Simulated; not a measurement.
# NaLaS2: the cell at several levels of theory

Aim: relax NaLaS2 as one 4-atom ordering (R-3m) on the rocksalt lattice with PBE, r2SCAN and PBEsol and see how far the functionals disagree on the cell. This is a trial cell built on a prototype, not taken from a measured structure, and it needn't be the compound's ground state.

Program: an electronic-structure code. PAW datasets, plane waves, zero pressure. (Calculated; spin-unpolarised; the phase may be known or hypothetical.)

**1. The cell**

The symmetry is R-3m (No. 166, trigonal); conventional cell a = 4.198 Å, c = 20.565 Å, 26.15 Å³ an atom. Na has 6 S at 2.97 Å; La has 6 S at 2.97 Å; S has 3 Na at 2.97 Å and 3 La at 2.97 Å.

Structure file:

```cif
data_structure
_symmetry_space_group_name_H-M 'P 1'
_symmetry_Int_Tables_number 1
_cell_length_a 7.2709
_cell_length_b 7.2709
_cell_length_c 7.2709
_cell_angle_alpha 33.557
_cell_angle_beta 33.557
_cell_angle_gamma 33.557
_cell_volume 104.62
loop_
_atom_site_label
_atom_site_type_symbol
_atom_site_fract_x
_atom_site_fract_y
_atom_site_fract_z
_atom_site_occupancy
Na1 Na 0.00000 0.00000 0.00000 1
La1 La 0.50000 0.50000 0.50000 1
S1 S 0.25000 0.25000 0.25000 1
S2 S 0.75000 0.75000 0.75000 1
```

**2. PBE: cell and atoms**

Input file input.yaml:

```yaml
crystal:
  lattice:
    - [2.0989336964, 1.2118199346, 6.8550887469]
    - [-2.0989336964, 1.2118199346, 6.8550887469]
    - [0.0, -2.4236398693, 6.8550887469]
  atoms:
    - { symbol: Na, position: [1.0, 0.0, 0.0] }
    - { symbol: La, position: [0.5, 0.5, 0.5] }
    - { symbol: S, position: [0.25, 0.25, 0.25] }
    - { symbol: S, position: [0.75, 0.75, 0.75] }
kpoints:
  mp_grid: { grid: [6, 6, 6] }
hamiltonian:
  xc: pbe
scf:
  occupations: { method: fermi_dirac, width: 0.02 }
relax:
  f_tol: 0.005
  cell: {}
```

The run is started by

```sh
> dft run input.yaml --threads 2 --pin off --max-ram 2211MiB --backend cpu --events-out ev --progress --plain --runs-dir out
```

The program printed:

```text
Warning: RAYON_NUM_THREADS=2 ignored (pool sized by the plan → 2); use --threads N
basis.fft_grid_basis auto: the FFT boxes are laid along the combinations [[1, 0, -1], [0, 1, -1], [0, 0, 1]] of the cell's own vectors, 4.198, 4.198 and 7.271 Å long. The dense box has 30×30×50 points. Along the cell's own vectors, as sized, it would have 50×50×50, 2.78 times as many. Of the 12 symmetry operations that the crystal satisfies within crystal.symmetry.tolerance (time reversal apart; of a slab, those that keep its plane) the dense box along the cell's own vectors carries 12, and the one as laid loses 8 of those. basis.fft_grid_basis: typed keeps the cell's own vectors: state it where this run's energies or levels are differenced outside the engine with another run's, or held beside a run that keeps those vectors.
Engine: dft, aarch64-unknown-linux-gnu
Pseudopotentials: kind: paw
Pseudopotential: Na, paw, valence charge 9, recommended cutoff 420 eV (normal), Na.paw
Pseudopotential: La, paw, valence charge 11, recommended cutoff 420 eV (normal), La.paw
Pseudopotential: S, paw, valence charge 6, recommended cutoff 420 eV (normal), S.paw
Functional definition: PBE
  parameter kappa = 0.804
  parameter beta = 0.06672455060314922
  exchange = pbe_x(kappa = kappa, mu = beta*pi^2/3)
  correlation = pbe_c(beta = beta)
Crystal: 4 atoms, lattice volume = 104.617 Å³
Basis set: ecut = 420 eV, 1973 PW (Γ), FFT grids on a1−a3, a2−a3, a3, exchange–correlation on 60×60×100 points (8 copies of the dense FFT grid, shifted against one another)
Bands: 20, of which v1, the nominal top of the filled ones, is band 16 counted from 1 (15 counted from 0)
Symmetry: 12 space group operations
Space group: R-3m (ITA 166), of the structure as read, at distance tolerance 4.7e-5 Å
k-points: 32 of 216
Non-local potential: Na, projectors of the file, l = 0: 3, l = 1: 2, l = 2: 1
Non-local potential: La, projectors of the file, l = 0: 3, l = 1: 2, l = 2: 2, l = 3: 3
Non-local potential: S, projectors of the file, l = 0: 2, l = 1: 2, l = 2: 2
PAW form: soft (Blöchl's): semilocal exchange-correlation on the pseudo side does not see the compensation charge
PAW one-centre angular grid: Na, 110 points (default); XC on 64 Gauss nodes
PAW one-centre angular grid: La, 590 points (default); XC on 64 Gauss nodes
PAW one-centre angular grid: S, 110 points (default); XC on 64 Gauss nodes
Initial density: superposition of atomic densities (neutral atoms: chi_scale 0, normalization atom), corrected by the library's trained network
Initial wavefunctions: pseudopotential atomic-orbital guess
Functional: x = pbe(κ = 0.804, μ = 0.2195149727645171), c = pbe(β = 0.06672455060314922)
SCF iter   1: F=—  HF=-9547.982076 eV  |F-HF|=—  |Δ(HF+E_count)|=         —  Δρ=8.56e-4  dr2=1.07e-3  ethr=1.77e-3  ⟨swp⟩=4.8  Hψ=2596  notcnv=0
preconditioner: auto → Resta (q_TF=auto, 2.239 Å⁻¹)  ε∞=4.0  [insulator: Δε(μ)=2.334 eV  Ē_g=9.804 eV  σ=0.020 eV  W_gap=1.00  n_scr=22 (ndim 8)  ℏωp=17.0 eV  f_vac=0.000  D(μ)=0.00/eV (n_scr^D=0)  ε∞_Penn≈4.0]
SCF iter   2: F=—  HF=-9547.980113 eV  |F-HF|=—  |Δ(HF+E_count)|=   1.96e-3  Δρ=4.59e-4  dr2=2.74e-4  ethr=3.35e-6  ⟨swp⟩=2.6  Hψ=1607  notcnv=0
SCF iter   3: F=—  HF=-9547.980149 eV  |F-HF|=—  |Δ(HF+E_count)|=   3.59e-5  Δρ=2.55e-4  dr2=5.05e-5  ethr=8.56e-7  ⟨swp⟩=2.0  Hψ=817  notcnv=0
SCF iter   4: F=—  HF=-9547.980149 eV  |F-HF|=—  |Δ(HF+E_count)|=   3.22e-8  Δρ=5.46e-5  dr2=5.99e-6  ethr=1.58e-7  ⟨swp⟩=2.0  Hψ=1010  notcnv=0
SCF iter   5: F=—  HF=-9547.980149 eV  |F-HF|=—  |Δ(HF+E_count)|=   4.33e-7  Δρ=1.05e-5  dr2=1.45e-7  ethr=1.87e-8  ⟨swp⟩=2.0  Hψ=967  notcnv=0
SCF iter   6: F=-9547.980149 eV  HF=-9547.980149 eV  |F-HF|=5.29e-9  |Δ(HF+E_count)|=   1.07e-7  Δρ=3.04e-6  dr2=1.51e-8  ethr=3.13e-10  ⟨swp⟩=4.2  Hψ=2298  notcnv=0
SCF 1 converged in 6 iterations: F = -9547.980149 eV  dr2 = 1.51e-8
relax step   1: F+E_penalty+E_count = -9547.98014866 eV  Δ(F+E_penalty+E_count) = +0.000e0 eV  max|allowed force component| = 8.246e-1 eV/Å  Δτ_max = 0.0000 Å  P = -2.041 GPa  Ω = 104.617 Å³  (6 SCF iters, dr2 threshold 1.00e-7 eV, accepted)
Crystal: 4 atoms, lattice volume = 100.095 Å³
Basis set: ecut = 420 eV, 1943 PW (Γ), FFT grids on a1−a3, a2−a3, a3, exchange–correlation on 60×60×100 points (8 copies of the dense FFT grid, shifted against one another)
Initial density: handed on by an earlier stage of this run
Initial wavefunctions: those handed on with the density
iter 1 solved again at ethr=4.73e-4 eV; its pass at ethr=3.10e-3 eV (dr2=1.51e-1 eV) is discarded
SCF iter   1: F=—  HF=-9548.031731 eV  |F-HF|=—  |Δ(HF+E_count)|=         —  Δρ=6.11e-3  dr2=1.54e-1  ethr=4.73e-4  ⟨swp⟩=1.0  Hψ=5194  notcnv=0
preconditioner: auto → Resta (q_TF=auto, 2.256 Å⁻¹)  ε∞=4.0  [insulator: Δε(μ)=2.718 eV  Ē_g=10.092 eV  σ=0.020 eV  W_gap=1.00  n_scr=22 (ndim 8)  ℏωp=17.4 eV  f_vac=0.000  D(μ)=0.00/eV (n_scr^D=0)  ε∞_Penn≈4.0]
SCF iter   2: F=—  HF=-9547.999867 eV  |F-HF|=—  |Δ(HF+E_count)|=   3.19e-2  Δρ=2.67e-3  dr2=1.52e-2  ethr=4.73e-4  ⟨swp⟩=3.6  Hψ=1146  notcnv=0
SCF iter   3: F=—  HF=-9547.997046 eV  |F-HF|=—  |Δ(HF+E_count)|=   2.82e-3  Δρ=1.21e-3  dr2=2.60e-3  ethr=4.75e-5  ⟨swp⟩=3.0  Hψ=1067  notcnv=0
SCF iter   4: F=—  HF=-9547.996771 eV  |F-HF|=—  |Δ(HF+E_count)|=   2.75e-4  Δρ=2.23e-4  dr2=5.61e-5  ethr=8.12e-6  ⟨swp⟩=2.2  Hψ=1011  notcnv=0
SCF iter   5: F=—  HF=-9547.996818 eV  |F-HF|=—  |Δ(HF+E_count)|=   4.74e-5  Δρ=5.55e-5  dr2=2.90e-6  ethr=1.75e-7  ⟨swp⟩=2.0  Hψ=1091  notcnv=0
SCF iter   6: F=-9547.996824 eV  HF=-9547.996824 eV  |F-HF|=1.48e-7  |Δ(HF+E_count)|=   5.76e-6  Δρ=9.51e-6  dr2=6.31e-8  ethr=1.25e-9  ⟨swp⟩=4.9  Hψ=2435  notcnv=0
SCF 2 converged in 6 iterations: F = -9547.996824 eV  dr2 = 6.31e-8
relax step   2: F+E_penalty+E_count = -9547.99682396 eV  Δ(F+E_penalty+E_count) = -1.668e-2 eV  max|allowed force component| = 7.740e-1 eV/Å  Δτ_max = 0.1950 Å  P = +3.609 GPa  Ω = 100.095 Å³  energy of the carried Pulay correction = +8.970e-5 eV  (6 SCF iters, dr2 threshold 4.00e-7 eV, accepted)
Crystal: 4 atoms, lattice volume = 103.379 Å³
Basis set: ecut = 420 eV, 2027 PW (Γ), FFT grids on a1−a3, a2−a3, a3, exchange–correlation on 60×60×100 points (8 copies of the dense FFT grid, shifted against one another)
iter 1 solved again at ethr=1.46e-4 eV; its pass at ethr=3.10e-3 eV (dr2=4.67e-2 eV) is discarded
SCF iter   1: F=—  HF=-9548.105805 eV  |F-HF|=—  |Δ(HF+E_count)|=         —  Δρ=2.96e-3  dr2=4.75e-2  ethr=1.46e-4  ⟨swp⟩=1.2  Hψ=5223  notcnv=0
preconditioner: auto → Resta (q_TF=auto, 2.244 Å⁻¹)  ε∞=3.8  [insulator: Δε(μ)=2.667 eV  Ē_g=10.153 eV  σ=0.020 eV  W_gap=1.00  n_scr=22 (ndim 8)  ℏωp=17.1 eV  f_vac=0.003  D(μ)=0.00/eV (n_scr^D=0)  ε∞_Penn≈3.8]
SCF iter   2: F=—  HF=-9548.095505 eV  |F-HF|=—  |Δ(HF+E_count)|=   1.03e-2  Δρ=1.23e-3  dr2=3.71e-3  ethr=1.46e-4  ⟨swp⟩=4.2  Hψ=1155  notcnv=0
SCF iter   3: F=—  HF=-9548.094808 eV  |F-HF|=—  |Δ(HF+E_count)|=   6.96e-4  Δρ=5.81e-4  dr2=5.92e-4  ethr=1.16e-5  ⟨swp⟩=2.7  Hψ=1000  notcnv=0
SCF iter   4: F=—  HF=-9548.094755 eV  |F-HF|=—  |Δ(HF+E_count)|=   5.36e-5  Δρ=1.04e-4  dr2=1.46e-5  ethr=1.85e-6  ⟨swp⟩=2.2  Hψ=1011  notcnv=0
SCF iter   5: F=—  HF=-9548.094769 eV  |F-HF|=—  |Δ(HF+E_count)|=   1.45e-5  Δρ=2.99e-5  dr2=9.35e-7  ethr=4.57e-8  ⟨swp⟩=2.0  Hψ=1120  notcnv=0
SCF iter   6: F=-9548.094771 eV  HF=-9548.094771 eV  |F-HF|=2.43e-8  |Δ(HF+E_count)|=   1.86e-6  Δρ=6.28e-6  dr2=2.10e-8  ethr=1.25e-9  ⟨swp⟩=4.7  Hψ=2429  notcnv=0
SCF 3 converged in 6 iterations: F = -9548.094771 eV  dr2 = 2.10e-8
relax step   3: F+E_penalty+E_count = -9548.09477105 eV  Δ(F+E_penalty+E_count) = -9.795e-2 eV  max|allowed force component| = 1.243e-2 eV/Å  Δτ_max = 0.0868 Å  P = -0.097 GPa  Ω = 103.379 Å³  energy of the carried Pulay correction = +2.416e-5 eV  (6 SCF iters, dr2 threshold 4.00e-7 eV, accepted)
Crystal: 4 atoms, lattice volume = 103.320 Å³
Basis set: ecut = 420 eV, 2015 PW (Γ), FFT grids on a1−a3, a2−a3, a3, exchange–correlation on 60×60×100 points (8 copies of the dense FFT grid, shifted against one another)
iter 1 solved again at ethr=2.04e-7 eV; its pass at ethr=3.10e-3 eV (dr2=6.54e-5 eV) is discarded
SCF iter   1: F=—  HF=-9548.095265 eV  |F-HF|=—  |Δ(HF+E_count)|=         —  Δρ=1.79e-4  dr2=3.67e-5  ethr=2.04e-7  ⟨swp⟩=3.0  Hψ=5250  notcnv=0
preconditioner: auto → Resta (q_TF=auto, 2.244 Å⁻¹)  ε∞=3.9  [insulator: Δε(μ)=2.614 eV  Ē_g=10.042 eV  σ=0.020 eV  W_gap=1.00  n_scr=22 (ndim 8)  ℏωp=17.1 eV  f_vac=0.002  D(μ)=0.00/eV (n_scr^D=0)  ε∞_Penn≈3.9]
SCF iter   2: F=—  HF=-9548.095268 eV  |F-HF|=—  |Δ(HF+E_count)|=   2.99e-6  Δρ=1.01e-4  dr2=8.50e-6  ethr=1.15e-7  ⟨swp⟩=2.0  Hψ=833  notcnv=0
SCF iter   3: F=—  HF=-9548.095275 eV  |F-HF|=—  |Δ(HF+E_count)|=   7.03e-6  Δρ=3.05e-5  dr2=1.22e-6  ethr=2.66e-8  ⟨swp⟩=2.1  Hψ=878  notcnv=0
SCF iter   4: F=—  HF=-9548.095276 eV  |F-HF|=—  |Δ(HF+E_count)|=   1.12e-6  Δρ=7.97e-6  dr2=1.23e-7  ethr=3.80e-9  ⟨swp⟩=2.2  Hψ=1028  notcnv=0
SCF iter   5: F=-9548.095276 eV  HF=-9548.095276 eV  |F-HF|=8.95e-10  |Δ(HF+E_count)|=   5.64e-8  Δρ=1.97e-6  dr2=5.10e-9  ethr=3.19e-10  ⟨swp⟩=4.0  Hψ=2304  notcnv=0
SCF 4 converged in 5 iterations: F = -9548.095276 eV  dr2 = 5.10e-9
relax step   4: F+E_penalty+E_count = -9548.09527598 eV  Δ(F+E_penalty+E_count) = -5.049e-4 eV  max|allowed force component| = 7.046e-3 eV/Å  Δτ_max = 0.0008 Å  P = +0.004 GPa  Ω = 103.320 Å³  energy of the carried Pulay correction = +2.532e-5 eV  (5 SCF iters, dr2 threshold 1.02e-7 eV, accepted)
Crystal: 4 atoms, lattice volume = 103.357 Å³
Basis set: ecut = 420 eV, 2003 PW (Γ), FFT grids on a1−a3, a2−a3, a3, exchange–correlation on 60×60×100 points (8 copies of the dense FFT grid, shifted against one another)
iter 1 solved again at ethr=8.01e-9 eV; its pass at ethr=3.10e-3 eV (dr2=2.56e-6 eV) is discarded
SCF iter   1: F=—  HF=-9548.095303 eV  |F-HF|=—  |Δ(HF+E_count)|=         —  Δρ=3.61e-5  dr2=1.73e-6  ethr=8.01e-9  ⟨swp⟩=3.0  Hψ=5087  notcnv=0
preconditioner: auto → Resta (q_TF=auto, 2.244 Å⁻¹)  ε∞=3.9  [insulator: Δε(μ)=2.616 eV  Ē_g=10.043 eV  σ=0.020 eV  W_gap=1.00  n_scr=22 (ndim 8)  ℏωp=17.1 eV  f_vac=0.002  D(μ)=0.00/eV (n_scr^D=0)  ε∞_Penn≈3.9]
SCF iter   2: F=—  HF=-9548.095298 eV  |F-HF|=—  |Δ(HF+E_count)|=   5.01e-6  Δρ=1.93e-5  dr2=3.13e-7  ethr=5.40e-9  ⟨swp⟩=2.0  Hψ=831  notcnv=0
SCF iter   3: F=—  HF=-9548.095298 eV  |F-HF|=—  |Δ(HF+E_count)|=   2.49e-7  Δρ=6.29e-6  dr2=4.88e-8  ethr=9.79e-10  ⟨swp⟩=2.1  Hψ=931  notcnv=0
SCF iter   4: F=—  HF=-9548.095298 eV  |F-HF|=—  |Δ(HF+E_count)|=   5.57e-8  Δρ=1.41e-6  dr2=3.82e-9  ethr=1.53e-10  ⟨swp⟩=2.0  Hψ=956  notcnv=0
SCF iter   5: F=-9548.095298 eV  HF=-9548.095298 eV  |F-HF|=1.09e-11  |Δ(HF+E_count)|=   3.66e-9  Δρ=4.03e-7  dr2=1.33e-10  ethr=9.70e-12  ⟨swp⟩=4.0  Hψ=2304  notcnv=0
SCF 5 converged in 5 iterations: F = -9548.095298 eV  dr2 = 1.33e-10
relax step   5: F+E_penalty+E_count = -9548.09529821 eV  Δ(F+E_penalty+E_count) = -2.223e-5 eV  max|allowed force component| = 1.356e-3 eV/Å  Δτ_max = 0.0013 Å  P = +0.016 GPa  Ω = 103.357 Å³  energy of the carried Pulay correction = +2.460e-5 eV  (5 SCF iters, dr2 threshold 3.10e-9 eV, accepted)
Basis set: ecut = 420 eV, 2003 PW (Γ), FFT grids on a1−a3, a2−a3, a3, exchange–correlation on 60×60×96 points (8 copies of the dense FFT grid, shifted against one another)
Initial wavefunctions: pseudopotential atomic-orbital guess (no wavefunctions were taken with the density)
iter 1 solved again at ethr=5.46e-7 eV; its pass at ethr=3.10e-3 eV (dr2=1.75e-4 eV) is discarded
SCF iter   1: F=—  HF=-9548.094719 eV  |F-HF|=—  |Δ(HF+E_count)|=         —  Δρ=1.34e-4  dr2=4.40e-7  ethr=5.46e-7  ⟨swp⟩=3.2  Hψ=4580  notcnv=0
preconditioner: auto → Resta (q_TF=auto, 2.244 Å⁻¹)  ε∞=3.9  [insulator: Δε(μ)=2.617 eV  Ē_g=10.044 eV  σ=0.020 eV  W_gap=1.00  n_scr=22 (ndim 8)  ℏωp=17.1 eV  f_vac=0.001  D(μ)=0.00/eV (n_scr^D=0)  ε∞_Penn≈3.9]
SCF iter   2: F=—  HF=-9548.095129 eV  |F-HF|=—  |Δ(HF+E_count)|=   4.11e-4  Δρ=6.76e-5  dr2=1.07e-7  ethr=1.37e-9  ⟨swp⟩=2.3  Hψ=1161  notcnv=0
SCF iter   3: F=—  HF=-9548.095262 eV  |F-HF|=—  |Δ(HF+E_count)|=   1.32e-4  Δρ=6.25e-6  dr2=2.82e-9  ethr=3.34e-10  ⟨swp⟩=2.0  Hψ=1152  notcnv=0
SCF iter   4: F=—  HF=-9548.095263 eV  |F-HF|=—  |Δ(HF+E_count)|=   1.04e-6  Δρ=6.31e-7  dr2=2.01e-10  ethr=8.80e-12  ⟨swp⟩=2.3  Hψ=1168  notcnv=0
SCF iter   5: F=—  HF=-9548.095263 eV  |F-HF|=—  |Δ(HF+E_count)|=   5.82e-9  Δρ=1.78e-7  dr2=4.65e-11  ethr=1.00e-12  ⟨swp⟩=5.0  Hψ=2406  notcnv=0
SCF iter   6: F=-9548.095263 eV  HF=-9548.095263 eV  |F-HF|=3.64e-12  |Δ(HF+E_count)|=  1.11e-10  Δρ=7.84e-8  dr2=1.19e-11  ethr=1.00e-12  ⟨swp⟩=4.3  Hψ=2005  notcnv=0
SCF 6 converged in 6 iterations: F = -9548.095263 eV  dr2 = 1.19e-11
relax step   6: F+E_penalty+E_count = -9548.09526274 eV  Δ(F+E_penalty+E_count) = +3.547e-5 eV  max|allowed force component| = 1.357e-3 eV/Å  Δτ_max = 0.0000 Å  P = +0.017 GPa  Ω = 103.357 Å³  stress off target by 1.83e-2 GPa  SCF on the basis re-selected at this cell (its energy is not comparable with the rows above)  (6 SCF iters)
basis re-selected at this cell: Δ(F+E_penalty+E_count) = +3.547e-5 eV, ΔP = +0.001 GPa vs the last step (what re-selecting the basis moved, of the pressure what is left beyond the Pulay correction that the steps carried, after the strain that the cell walked since its last selection, with what the two solves' SCF thresholds leave and, on support functions, any second-order correction that the steps lacked; it is no measure of the basis error at this ecutwfc). The dense FFT grid was sized anew with the basis: this SCF ran on 30×30×48 points, the steps before it on 30×30×50, so part of this shift can come from that change (see relax.cell in the input reference). This SCF's stress stands 1.83e-2 GPa from its target on what of the cell is left free (relax.cell.stress_tol is 5.00e-2 GPa) and its largest allowed force component is 1.36e-3 eV/Å (relax.f_tol is 5.00e-3 eV/Å): within both
SCF converged after 6 iterations
Free energy (F): -9548.095263 eV
Harris-Foulkes:  -9548.095263 eV  (|F-HF|=3.64e-12)
Internal energy: -9548.095263 eV  (E = F + TS)
E sigma→0 (E₀):  -9548.095263 eV
Fermi energy:    6.483329 eV
--- Per-component energies (eV) ---
  E_band       = -272.925396
  E_kinetic    = 526.679550
  E_local      = -1928.246102  (includes V_loc(G=0)·N_el)
  E_nonlocal   = 268.312800
  E_hartree    = 674.465066
  E_xc         = -373.821188
  E_vxc        = -374.073316  (∫ρ·V_xc dr)
  E_paw        = -6881.131288  (= ΣΔE_a)
  E_vpaw       = -114.528472  (= ΣTr[D̂ρ^β])
  E_aug_tail   = -0.000021  (compensation charges beyond the density's cutoff)
  E_ewald      = -1834.354080
  E_smearing   = -0.000000  (= −TS)
  E_closure    = 0.000000  (closes the sum)
  Σ components = -9548.095263   (vs F -9548.095263, Δ=0.00e0)
--- Forces (eV/Å), atoms counted from 1 ---
  atom   1  Na     0.00000000    -0.00000000     0.00000000
  atom   2  La    -0.00000000     0.00000000    -0.00000000
  atom   3  S      0.00000000     0.00000000    -0.00135725
  atom   4  S     -0.00000000    -0.00000000     0.00135725
  max |Σ_I F_I| component: 4.63e-18 eV/Å
--- Stress (GPa, compression-positive) ---
        0.016018       0.000000       0.000000
        0.000000       0.016018      -0.000000
        0.000000      -0.000000       0.018265
  P = ⅓ Tr σ = 0.0168 GPa (0.168 kbar)
--- Relaxed structure (5 steps of the walk, 5 accepted, 1 SCFs on fresh bases) ---
  F+E_penalty+E_count = -9548.09526274 eV   max|allowed force component| = 1.357e-3 eV/Å   (the final SCF, on the basis selected at the relaxed cell)
  cell:  # Å, volume = 103.3568 Å³
    - [2.1164688034781434, 1.2219438334033572, 6.660773205268365]
    - [-2.1164688034781434, 1.2219438334033572, 6.660773205268365]
    - [8.863391201877342e-34, -2.443887666855298, 6.660773205259453]
  atoms:
    - { symbol: Na, position: [0.9999999999999998, -1.1102230246251565e-16, 0.0] }
    - { symbol: La, position: [0.4999999999999999, 0.4999999999999999, 0.4999999999999998] }
    - { symbol: S, position: [0.24463884974254094, 0.24463884974254094, 0.24463884974254094] }
    - { symbol: S, position: [0.7553611502574586, 0.7553611502574586, 0.7553611502574588] }
```

Run time: 9.8 s. Hardware: 2 threads of Arm Neoverse V2, shared host; peak memory 0.4 GiB.

The path of the relaxation:

```csv
step,energy change (meV/atom),largest force (eV/Å),pressure (GPa),volume (Å³/atom)
1,0.0,0.8246,-2.04,26.154
2,-4.2,0.7740,3.61,25.024
3,-28.7,0.0124,-0.10,25.845
4,-28.8,0.0070,0.00,25.830
5,-28.8,0.0014,0.02,25.839
6,-28.8,0.0014,0.02,25.839
```

The table lists every geometry solved, with passes on a fresh basis, whose energies don't compare exactly with the rows above.

```
                       before   after   change
                a (Å)   4.198   4.233  +0.84 %
                c (Å)  20.565  19.982  -2.83 %
     volume (Å³/atom)  26.154  25.839  -1.20 %
shortest distance (Å)   2.968   2.898  -2.36 %
          space group    R-3m    R-3m     same
```

[end of part 1 of 3]
